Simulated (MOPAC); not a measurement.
**PM3 run of C3H9BO (SMILES CBOCC)**

Aim: the adiabatic ionisation energy of C3H9BO at PM3, from 2 runs. 

The results are computed with MOPAC 23.2.5.

11 further runs of the same task are left out: 2 that didn't finish, 9 set aside as unsound or not needed.

## Step 1: The system as given

C3H9BO has 14 atoms, charge 0, and is taken as a singlet. SMILES: `CBOCC`. All atoms were displaced at random from a relaxed shape. The run starts from this shape.

Bond lengths: C1–B2 1.579 Å, B2–O3 1.314 Å, O3–C4 1.447 Å, C4–C5 1.510 Å, C1–H6 1.100 Å, C1–H7 1.082 Å, C1–H8 1.084 Å, B2–H9 1.200 Å, C4–H10 1.083 Å, C4–H11 1.083 Å, C5–H12 1.104 Å, C5–H13 1.111 Å, C5–H14 1.102 Å. Some angles: C1–B2–O3 118.2°, B2–O3–C4 121.1°, O3–C4–C5 109.4°, C1–B2–H9 121.1°, O3–B2–H9 120.7°, B2–C1–H6 110.0°, B2–C1–H7 110.8°, B2–C1–H8 113.9°, O3–C4–H10 109.1°, O3–C4–H11 106.2°.

## Step 2: A geometry optimisation at PM3

Contents of mol.mop:

```
PM3 GNORM=0.01 MULLIK CYCLES=300 DISP BONDS THREADS=1 AUX(PRECISION=6)
PM3 optimise
CBOCC
C     -1.733771 1    -1.132029 1     1.462105 1
B     -0.347880 1    -0.842636 1     0.763884 1
O     -0.351369 1    -0.196546 1    -0.380228 1
C      0.883530 1     0.106642 1    -1.070065 1
C      1.095897 1     1.601215 1    -1.084585 1
H     -1.744882 1    -0.695655 1     2.471999 1
H     -1.865626 1    -2.193085 1     1.629533 1
H     -2.590102 1    -0.765989 1     0.907759 1
H      0.683849 1    -1.195537 1     1.265660 1
H      1.703161 1    -0.387114 1    -0.562691 1
H      0.774868 1    -0.290754 1    -2.071693 1
H      1.997537 1     1.837029 1    -1.676741 1
H      0.233135 1     2.107682 1    -1.567246 1
H      1.226766 1     2.009863 1    -0.069269 1
```

Started as:

```bash
$ mopac mol.mop
```

mol.out:

```text
MOPAC v23.2.5
PM3 CALCULATION RESULTS

 *  PM3        - The PM3 Hamiltonian to be used
 *  THREADS=1  - MULTI-THREADING NOT USED
 *  CYCLES=    - DO A MAXIMUM OF 300 STEPS
 *  GNORM      - EXIT WHEN GRADIENT NORM DROPS BELOW 0.010
 *  AUX        - OUTPUT AUXILIARY INFORMATION
 *  DISP       - PRINT DISPERSION AND HYDROGEN BOND ENERGIES
 *  BONDS      - FINAL BOND-ORDER MATRIX TO BE PRINTED
 *  MULLIK     - THE MULLIKEN ANALYSIS TO BE PERFORMED
PM3 GNORM=0.01 MULLIK CYCLES=300 DISP BONDS THREADS=1 AUX(PRECISION=6)
 PM3 optimise
 CBOCC
   ATOM   CHEMICAL          X               Y               Z
  NUMBER   SYMBOL      (ANGSTROMS)     (ANGSTROMS)     (ANGSTROMS)

     1       C         -1.73377100  *  -1.13202900  *   1.46210500  *
     2       B         -0.34788000  *  -0.84263600  *   0.76388400  *
     3       O         -0.35136900  *  -0.19654600  *  -0.38022800  *
     4       C          0.88353000  *   0.10664200  *  -1.07006500  *
     5       C          1.09589700  *   1.60121500  *  -1.08458500  *
     6       H         -1.74488200  *  -0.69565500  *   2.47199900  *
     7       H         -1.86562600  *  -2.19308500  *   1.62953300  *
     8       H         -2.59010200  *  -0.76598900  *   0.90775900  *
     9       H          0.68384900  *  -1.19553700  *   1.26566000  *
    10       H          1.70316100  *  -0.38711400  *  -0.56269100  *
    11       H          0.77486800  *  -0.29075400  *  -2.07169300  *
    12       H          1.99753700  *   1.83702900  *  -1.67674100  *
    13       H          0.23313500  *   2.10768200  *  -1.56724600  *
    14       H          1.22676600  *   2.00986300  *  -0.06926900  *

          CARTESIAN COORDINATES

    NO.       ATOM           X           Y           Z

     1         C         -1.7338     -1.1320      1.4621
     2         B         -0.3479     -0.8426      0.7639
     3         O         -0.3514     -0.1965     -0.3802
     4         C          0.8835      0.1066     -1.0701
     5         C          1.0959      1.6012     -1.0846
     6         H         -1.7449     -0.6957      2.4720
     7         H         -1.8656     -2.1931      1.6295
     8         H         -2.5901     -0.7660      0.9078
     9         H          0.6838     -1.1955      1.2657
    10         H          1.7032     -0.3871     -0.5627
    11         H          0.7749     -0.2908     -2.0717
    12         H          1.9975      1.8370     -1.6767
    13         H          0.2331      2.1077     -1.5672
    14         H          1.2268      2.0099     -0.0693

           Empirical Formula: C3 H9 O B  =    14 atoms

      MOLECULAR POINT GROUP   :   C1

      RHF CALCULATION, NO. OF DOUBLY OCCUPIED LEVELS = 15

          Geometry optimization using EF

          DIAGONAL MATRIX USED AS START HESSIAN

 CYCLE:     1 TIME:   0.008 TIME LEFT:  2.00D  GRAD.:   116.616 HEAT: -79.49479
 CYCLE:     2 TIME:   0.000 TIME LEFT:  2.00D  GRAD.:    89.791 HEAT: -80.34072
 CYCLE:     3 TIME:   0.000 TIME LEFT:  2.00D  GRAD.:    46.117 HEAT: -82.27623
 CYCLE:     4 TIME:   0.008 TIME LEFT:  2.00D  GRAD.:    23.940 HEAT: -83.12876
 CYCLE:     5 TIME:   0.000 TIME LEFT:  2.00D  GRAD.:    20.387 HEAT: -83.23028
 CYCLE:     6 TIME:   0.008 TIME LEFT:  2.00D  GRAD.:    18.889 HEAT: -83.35467
 CYCLE:     7 TIME:   0.000 TIME LEFT:  2.00D  GRAD.:    17.003 HEAT: -83.44390
 CYCLE:     8 TIME:   0.000 TIME LEFT:  2.00D  GRAD.:    13.219 HEAT: -83.51576
 CYCLE:     9 TIME:   0.008 TIME LEFT:  2.00D  GRAD.:     8.792 HEAT: -83.55686
 CYCLE:    10 TIME:   0.000 TIME LEFT:  2.00D  GRAD.:    10.956 HEAT: -83.57723
 CYCLE:    11 TIME:   0.000 TIME LEFT:  2.00D  GRAD.:     7.668 HEAT: -83.61479
 CYCLE:    12 TIME:   0.008 TIME LEFT:  2.00D  GRAD.:     7.039 HEAT: -83.62793
 CYCLE:    13 TIME:   0.000 TIME LEFT:  2.00D  GRAD.:     6.567 HEAT: -83.63758
 CYCLE:    14 TIME:   0.008 TIME LEFT:  2.00D  GRAD.:     4.942 HEAT: -83.65172
 CYCLE:    15 TIME:   0.000 TIME LEFT:  2.00D  GRAD.:     2.977 HEAT: -83.66316
 CYCLE:    16 TIME:   0.000 TIME LEFT:  2.00D  GRAD.:     3.553 HEAT: -83.67280
 CYCLE:    17 TIME:   0.008 TIME LEFT:  2.00D  GRAD.:     2.989 HEAT: -83.68399
 CYCLE:    18 TIME:   0.000 TIME LEFT:  2.00D  GRAD.:     2.261 HEAT: -83.69628
 CYCLE:    19 TIME:   0.000 TIME LEFT:  2.00D  GRAD.:     2.247 HEAT: -83.70206
 CYCLE:    20 TIME:   0.008 TIME LEFT:  2.00D  GRAD.:     1.680 HEAT: -83.70751
 CYCLE:    21 TIME:   0.000 TIME LEFT:  2.00D  GRAD.:     1.186 HEAT: -83.71185
 CYCLE:    22 TIME:   0.000 TIME LEFT:  2.00D  GRAD.:     1.054 HEAT: -83.71353
 CYCLE:    23 TIME:   0.008 TIME LEFT:  2.00D  GRAD.:     0.714 HEAT: -83.71499
 CYCLE:    24 TIME:   0.000 TIME LEFT:  2.00D  GRAD.:     0.619 HEAT: -83.71636
 CYCLE:    25 TIME:   0.000 TIME LEFT:  2.00D  GRAD.:     0.603 HEAT: -83.71707
 CYCLE:    26 TIME:   0.000 TIME LEFT:  2.00D  GRAD.:     0.385 HEAT: -83.71757
 CYCLE:    27 TIME:   0.008 TIME LEFT:  2.00D  GRAD.:     0.267 HEAT: -83.71779
 CYCLE:    28 TIME:   0.000 TIME LEFT:  2.00D  GRAD.:     0.265 HEAT: -83.71796
 CYCLE:    29 TIME:   0.000 TIME LEFT:  2.00D  GRAD.:     0.262 HEAT: -83.71815
 CYCLE:    30 TIME:   0.000 TIME LEFT:  2.00D  GRAD.:     0.273 HEAT: -83.71835
 CYCLE:    31 TIME:   0.008 TIME LEFT:  2.00D  GRAD.:     0.295 HEAT: -83.71854
 CYCLE:    32 TIME:   0.000 TIME LEFT:  2.00D  GRAD.:     0.357 HEAT: -83.71878
 CYCLE:    33 TIME:   0.008 TIME LEFT:  2.00D  GRAD.:     0.442 HEAT: -83.71910
 CYCLE:    34 TIME:   0.000 TIME LEFT:  2.00D  GRAD.:     0.584 HEAT: -83.71977
 CYCLE:    35 TIME:   0.000 TIME LEFT:  2.00D  GRAD.:     0.540 HEAT: -83.72034
 CYCLE:    36 TIME:   0.008 TIME LEFT:  2.00D  GRAD.:     0.475 HEAT: -83.72100
 CYCLE:    37 TIME:   0.000 TIME LEFT:  2.00D  GRAD.:     0.347 HEAT: -83.72134
 CYCLE:    38 TIME:   0.000 TIME LEFT:  2.00D  GRAD.:     0.224 HEAT: -83.72168
 CYCLE:    39 TIME:   0.008 TIME LEFT:  2.00D  GRAD.:     0.207 HEAT: -83.72176
 CYCLE:    40 TIME:   0.000 TIME LEFT:  2.00D  GRAD.:     0.276 HEAT: -83.72162
 CYCLE:    41 TIME:   0.000 TIME LEFT:  2.00D  GRAD.:     0.167 HEAT: -83.72185
 CYCLE:    42 TIME:   0.008 TIME LEFT:  2.00D  GRAD.:     0.142 HEAT: -83.72189
 CYCLE:    43 TIME:   0.000 TIME LEFT:  2.00D  GRAD.:     0.437 HEAT: -83.72201
 CYCLE:    44 TIME:   0.008 TIME LEFT:  2.00D  GRAD.:     0.270 HEAT: -83.72214
 CYCLE:    45 TIME:   0.000 TIME LEFT:  2.00D  GRAD.:     0.200 HEAT: -83.72229
 CYCLE:    46 TIME:   0.008 TIME LEFT:  2.00D  GRAD.:     0.303 HEAT: -83.72242
 CYCLE:    47 TIME:   0.000 TIME LEFT:  2.00D  GRAD.:     0.276 HEAT: -83.72263
 CYCLE:    48 TIME:   0.008 TIME LEFT:  2.00D  GRAD.:     0.305 HEAT: -83.72249
 CYCLE:    49 TIME:   0.000 TIME LEFT:  2.00D  GRAD.:     0.248 HEAT: -83.72312
 CYCLE:    50 TIME:   0.008 TIME LEFT:  2.00D  GRAD.:     0.163 HEAT: -83.72325
 CYCLE:    51 TIME:   0.000 TIME LEFT:  2.00D  GRAD.:     0.148 HEAT: -83.72344
 CYCLE:    52 TIME:   0.008 TIME LEFT:  2.00D  GRAD.:     0.165 HEAT: -83.72347
 CYCLE:    53 TIME:   0.000 TIME LEFT:  2.00D  GRAD.:     0.260 HEAT: -83.72293
 CYCLE:    54 TIME:   0.000 TIME LEFT:  2.00D  GRAD.:     0.126 HEAT: -83.72344
 CYCLE:    55 TIME:   0.008 TIME LEFT:  2.00D  GRAD.:     0.094 HEAT: -83.72350
 CYCLE:    56 TIME:   0.000 TIME LEFT:  2.00D  GRAD.:     0.080 HEAT: -83.72355
 CYCLE:    57 TIME:   0.008 TIME LEFT:  2.00D  GRAD.:     0.092 HEAT: -83.72356
 CYCLE:    58 TIME:   0.000 TIME LEFT:  2.00D  GRAD.:     0.134 HEAT: -83.72365
 CYCLE:    59 TIME:   0.000 TIME LEFT:  2.00D  GRAD.:     0.134 HEAT: -83.72369
 CYCLE:    60 TIME:   0.008 TIME LEFT:  2.00D  GRAD.:     0.227 HEAT: -83.72372
 CYCLE:    61 TIME:   0.000 TIME LEFT:  2.00D  GRAD.:     0.197 HEAT: -83.72376
 CYCLE:    62 TIME:   0.008 TIME LEFT:  2.00D  GRAD.:     0.383 HEAT: -83.72372
 CYCLE:    63 TIME:   0.000 TIME LEFT:  2.00D  GRAD.:     0.239 HEAT: -83.72392
 CYCLE:    64 TIME:   0.000 TIME LEFT:  2.00D  GRAD.:     0.308 HEAT: -83.72395
 CYCLE:    65 TIME:   0.008 TIME LEFT:  2.00D  GRAD.:     0.150 HEAT: -83.72421
 CYCLE:    66 TIME:   0.000 TIME LEFT:  2.00D  GRAD.:     0.153 HEAT: -83.72453
 CYCLE:    67 TIME:   0.000 TIME LEFT:  2.00D  GRAD.:     0.108 HEAT: -83.72462
 CYCLE:    68 TIME:   0.008 TIME LEFT:  2.00D  GRAD.:     0.094 HEAT: -83.72463
 CYCLE:    69 TIME:   0.000 TIME LEFT:  2.00D  GRAD.:     0.057 HEAT: -83.72470
 CYCLE:    70 TIME:   0.000 TIME LEFT:  2.00D  GRAD.:     0.240 HEAT: -83.72481
 CYCLE:    71 TIME:   0.008 TIME LEFT:  2.00D  GRAD.:     0.059 HEAT: -83.72477
 CYCLE:    72 TIME:   0.000 TIME LEFT:  2.00D  GRAD.:     0.116 HEAT: -83.72467
 CYCLE:    73 TIME:   0.000 TIME LEFT:  2.00D  GRAD.:     0.034 HEAT: -83.72473
 CYCLE:    74 TIME:   0.008 TIME LEFT:  2.00D  GRAD.:     4.047 HEAT: -83.71790
 CYCLE:    75 TIME:   0.000 TIME LEFT:  2.00D  GRAD.:     0.755 HEAT: -83.72434
 CYCLE:    76 TIME:   0.008 TIME LEFT:  2.00D  GRAD.:     0.730 HEAT: -83.72302
 CYCLE:    77 TIME:   0.000 TIME LEFT:  2.00D  GRAD.:     0.391 HEAT: -83.72483
 CYCLE:    78 TIME:   0.000 TIME LEFT:  2.00D  GRAD.:     0.119 HEAT: -83.72468
 CYCLE:    79 TIME:   0.008 TIME LEFT:  2.00D  GRAD.:     0.094 HEAT: -83.72472
 CYCLE:    80 TIME:   0.000 TIME LEFT:  2.00D  GRAD.:     0.019 HEAT: -83.72472
 CYCLE:    81 TIME:   0.000 TIME LEFT:  2.00D  GRAD.:     0.050 HEAT: -83.72474
 CYCLE:    82 TIME:   0.008 TIME LEFT:  2.00D  GRAD.:     0.158 HEAT: -83.72483
 CYCLE:    83 TIME:   0.000 TIME LEFT:  2.00D  GRAD.:     0.024 HEAT: -83.72481
 CYCLE:    84 TIME:   0.000 TIME LEFT:  2.00D  GRAD.:     0.016 HEAT: -83.72481
 CYCLE:    85 TIME:   0.008 TIME LEFT:  2.00D  GRAD.:     0.015 HEAT: -83.72481
 CYCLE:    86 TIME:   0.000 TIME LEFT:  2.00D  GRAD.:     0.016 HEAT: -83.72481
 CYCLE:    87 TIME:   0.008 TIME LEFT:  2.00D  GRAD.:     0.015 HEAT: -83.72481
 CYCLE:    88 TIME:   0.000 TIME LEFT:  2.00D  GRAD.:     0.016 HEAT: -83.72481

 HEAT OF FORMATION IS ESSENTIALLY STATIONARY

 -------------------------------------------------------------------------------
 PM3 GNORM=0.01 MULLIK CYCLES=300 DISP BONDS THREADS=1 AUX(PRECISION=6)
 PM3 optimise
 CBOCC

     GEOMETRY OPTIMISED USING EIGENVECTOR FOLLOWING (EF).
     SCF FIELD WAS ACHIEVED

                              PM3 CALCULATION

          FINAL HEAT OF FORMATION =        -83.72481 KCAL/MOL =    -350.30459 KJ/MOL

          TOTAL ENERGY            =     -20417.30488 KCAL/MOL = ELECTRONIC ENERGY + CORE-CORE REPULSION
          ENERGY OF ATOMS         =      20333.58008 KCAL/MOL
                              SUM =        -83.72481 KCAL/MOL
          DISPERSION ENERGY       =          0.00000 KCAL/MOL
                              SUM =        -83.72481 KCAL/MOL = FINAL HEAT OF FORMATION

          TOTAL ENERGY            =       -885.37814 EV
          ELECTRONIC ENERGY       =      -3168.66293 EV
          CORE-CORE REPULSION     =       2283.28479 EV
          COSMO AREA              =        128.13 SQUARE ANGSTROMS
          COSMO VOLUME            =        111.53 CUBIC ANGSTROMS

          GRADIENT NORM           =          0.01639          =       0.00438 PER ATOM
          IONIZATION POTENTIAL    =         11.527333 EV
          HOMO LUMO ENERGIES (EV) =        -11.527  1.369
          NO. OF FILLED LEVELS    =         15
          MOLECULAR WEIGHT        =         71.9135         POINT GROUP:  C1

          MOLECULAR DIMENSIONS (Angstroms)

            Atom       Atom       Distance
            H    12    H     7     6.43997
            H     6    H    11     3.29392
            H     8    H     9     2.97012

          SCF CALCULATIONS        =         95

          WALL-CLOCK TIME         =      0.273 SECONDS
          COMPUTATION TIME        =      0.145 SECONDS

   ATOM   CHEMICAL          X               Y               Z
  NUMBER   SYMBOL      (ANGSTROMS)     (ANGSTROMS)     (ANGSTROMS)

     1       C         -1.71062273  *  -1.11504071  *   1.42720460  *
     2       B         -0.31780403  *  -0.84073448  *   0.82932390  *
     3       O         -0.34230291  *  -0.22041502  *  -0.38689203  *
     4       C          0.85535483  *   0.09688477  *  -1.07926259  *
     5       C          1.08573415  *   1.59699654  *  -1.06854597  *
     6       H         -1.78804618  *  -0.61483785  *   2.40328439  *
     7       H         -1.82345054  *  -2.19392009  *   1.60562055  *
     8       H         -2.56126234  *  -0.78822411  *   0.81818312  *
     9       H          0.64241268  *  -1.14936641  *   1.37680075  *
    10       H          1.72608235  *  -0.44354013  *  -0.65721660  *
    11       H          0.68501255  *  -0.28049322  *  -2.10371245  *
    12       H          1.96280033  *   1.85124515  *  -1.67678340  *
    13       H          0.22854957  *   2.14864241  *  -1.47654254  *
    14       H          1.26442535  *   1.97540658  *  -0.05322221  *

                             CARTESIAN COORDINATES

   1    C       -1.710622731    -1.115040713     1.427204597
   2    B       -0.317804034    -0.840734477     0.829323896
   3    O       -0.342302908    -0.220415025    -0.386892026
   4    C        0.855354835     0.096884766    -1.079262588
   5    C        1.085734152     1.596996537    -1.068545974
   6    H       -1.788046179    -0.614837849     2.403284394
   7    H       -1.823450544    -2.193920088     1.605620551
   8    H       -2.561262342    -0.788224111     0.818183123
   9    H        0.642412678    -1.149366414     1.376800747
  10    H        1.726082349    -0.443540133    -0.657216597
  11    H        0.685012553    -0.280493224    -2.103712455
  12    H        1.962800328     1.851245150    -1.676783398
  13    H        0.228549566     2.148642411    -1.476542541
  14    H        1.264425353     1.975406576    -0.053222214

           Empirical Formula: C3 H9 O B  =    14 atoms

      MOLECULAR POINT GROUP   :   C1

                  EIGENVALUES
 -39.59018 -32.26683 -30.44790 -23.00958 -20.53271 -17.54380 -16.21607 -15.66191
 -13.99984 -13.98484 -13.50723 -12.78108 -12.15436 -11.85288 -11.52733   1.36878
   2.70844   3.49986   3.61548   3.86668   3.97490   4.25247   4.32515   4.44198
   4.56476   4.61278   4.64701   4.88511   6.18445

              NET ATOMIC CHARGES AND DIPOLE CONTRIBUTIONS

  ATOM NO.   TYPE          CHARGE      No. of ELECS.   s-Pop       p-Pop
    1          C          -0.158023        4.1580     1.10873     3.04930
    2          B          -0.109172        3.1092     1.05887     2.05030
    3          O          -0.135000        6.1350     1.74845     4.38655
    4          C           0.052149        3.9479     1.15982     2.78803
    5          C          -0.137090        4.1371     1.14318     2.99391
    6          H           0.074470        0.9255     0.92553
    7          H           0.073905        0.9261     0.92610
    8          H           0.061428        0.9386     0.93857
    9          H           0.036121        0.9639     0.96388
   10          H           0.046333        0.9537     0.95367
   11          H           0.048443        0.9516     0.95156
   12          H           0.046843        0.9532     0.95316
   13          H           0.051871        0.9481     0.94813
   14          H           0.047721        0.9523     0.95228
 DIPOLE           X         Y         Z       TOTAL
 POINT-CHG.     0.587     0.213    -0.317     0.700
 HYBRID         0.176     0.127    -0.182     0.283
 SUM            0.763     0.340    -0.499     0.973

          ATOMIC ORBITAL ELECTRON POPULATIONS

     Atom    s        px        py        pz
    1  C   1.10873   1.01367   1.01378   1.02185
    2  B   1.05887   0.93067   0.47472   0.64491
    3  O   1.74845   1.35942   1.59895   1.42818
    4  C   1.15982   0.87973   0.95165   0.95665
    5  C   1.14318   1.01722   0.95679   1.01991
    6  H   0.92553
    7  H   0.92610
    8  H   0.93857
    9  H   0.96388
   10  H   0.95367
   11  H   0.95156
   12  H   0.95316
   13  H   0.94813
   14  H   0.95228

          BONDING CONTRIBUTION OF EACH M.O.

  1.2931  1.7241  1.7801  1.8034  1.6169  1.9473  1.8120  1.8161  1.7581  2.0893
  1.9711  2.0181  1.7418  1.8453  1.6460 -1.2971 -2.0176 -2.0203 -1.9486 -2.0197
 -2.0021 -1.9589 -1.9744 -1.9267 -1.9722 -1.9773 -1.9032 -1.9849 -1.8597

            (VALENCIES)   BOND ORDERS

     1  C     (3.987)     2  B 1.048     8  H 0.980     7  H 0.956     6  H 0.955     4  C 0.026     3  O 0.013

     2  B     (3.518)     3  O 1.428     1  C 1.048     9  H 0.958     6  H 0.026     7  H 0.025

     3  O     (2.475)     2  B 1.428     4  C 0.953     9  H 0.021     1  C 0.013     7  H 0.011     6  H 0.011
                         10  H 0.011     5  C 0.011

     4  C     (3.934)     5  C 0.992    11  H 0.973    10  H 0.971     3  O 0.953     1  C 0.026

     5  C     (3.976)     4  C 0.992    12  H 0.986    13  H 0.986    14  H 0.986     3  O 0.011

     6  H     (0.994)     1  C 0.955     2  B 0.026     3  O 0.011

     7  H     (0.995)     1  C 0.956     2  B 0.025     3  O 0.011

     8  H     (0.996)     1  C 0.980

     9  H     (0.999)     2  B 0.958     3  O 0.021

    10  H     (0.998)     4  C 0.971     3  O 0.011

    11  H     (0.998)     4  C 0.973

    12  H     (0.998)     5  C 0.986

    13  H     (0.997)     5  C 0.986

    14  H     (0.998)     5  C 0.986

           MULLIKEN POPULATION ANALYSIS

        MULLIKEN POPULATIONS AND CHARGES

      NO.  ATOM   POPULATION      CHARGE
        1    C     4.454978     -0.454978
        2    B     2.978480      0.021520
        3    O     6.170095     -0.170095
        4    C     4.098215     -0.098215
        5    C     4.344476     -0.344476
        6    H     0.867056      0.132944
        7    H     0.867352      0.132648
        8    H     0.876672      0.123328
        9    H     0.916736      0.083264
       10    H     0.891817      0.108183
       11    H     0.885273      0.114727
       12    H     0.885110      0.114890
       13    H     0.878694      0.121306
       14    H     0.885045      0.114955

 *                    *
 * JOB ENDED NORMALLY *
 *                    *

 TOTAL JOB TIME:             0.27 SECONDS

 == MOPAC DONE ==
```

It took 0.3 s on 1 thread of Arm Neoverse V2, shared host.

Step by step:

```
step  energy from the first frame kept (eV)  largest force (eV/Å)
   0                                 0.0000                3.3430
   4                                -0.1620                0.4408
   8                                -0.1761                0.1608
  12                                -0.1796                0.1198
  16                                -0.1817                0.0703
  20                                -0.1829                0.0240
  24                                -0.1831                0.0135
  28                                -0.1831                0.0043
  32                                -0.1832                0.0087
  36                                -0.1833                0.0067
  40                                -0.1833                0.0031
  44                                -0.1833                0.0048
  48                                -0.1834                0.0044
  52                                -0.1833                0.0050
  56                                -0.1834                0.0020
  60                                -0.1834                0.0043
  64                                -0.1834                0.0032
  68                                -0.1834                0.0012
  72                                -0.1834                0.0006
  76                                -0.1834                0.0092
  80                                -0.1834                0.0011
  84                                -0.1834                0.0003
  87                                -0.1834                0.0004
```

After the run. Bond lengths: C1–B2 1.540 Å, B2–O3 1.365 Å, O3–C4 1.419 Å, C4–C5 1.518 Å, C1–H6 1.100 Å, C1–H7 1.099 Å, C1–H8 1.096 Å, B2–H9 1.148 Å, C4–H10 1.108 Å, C4–H11 1.105 Å, C5–H12 1.097 Å, C5–H13 1.098 Å, C5–H14 1.098 Å. Some angles: C1–B2–O3 114.2°, B2–O3–C4 121.4°, O3–C4–C5 110.2°, C1–B2–H9 121.6°, O3–B2–H9 124.2°, B2–C1–H6 109.1°, B2–C1–H7 109.3°, B2–C1–H8 115.7°, O3–C4–H10 111.6°, O3–C4–H11 104.2°.

[end of part 1 of 2]
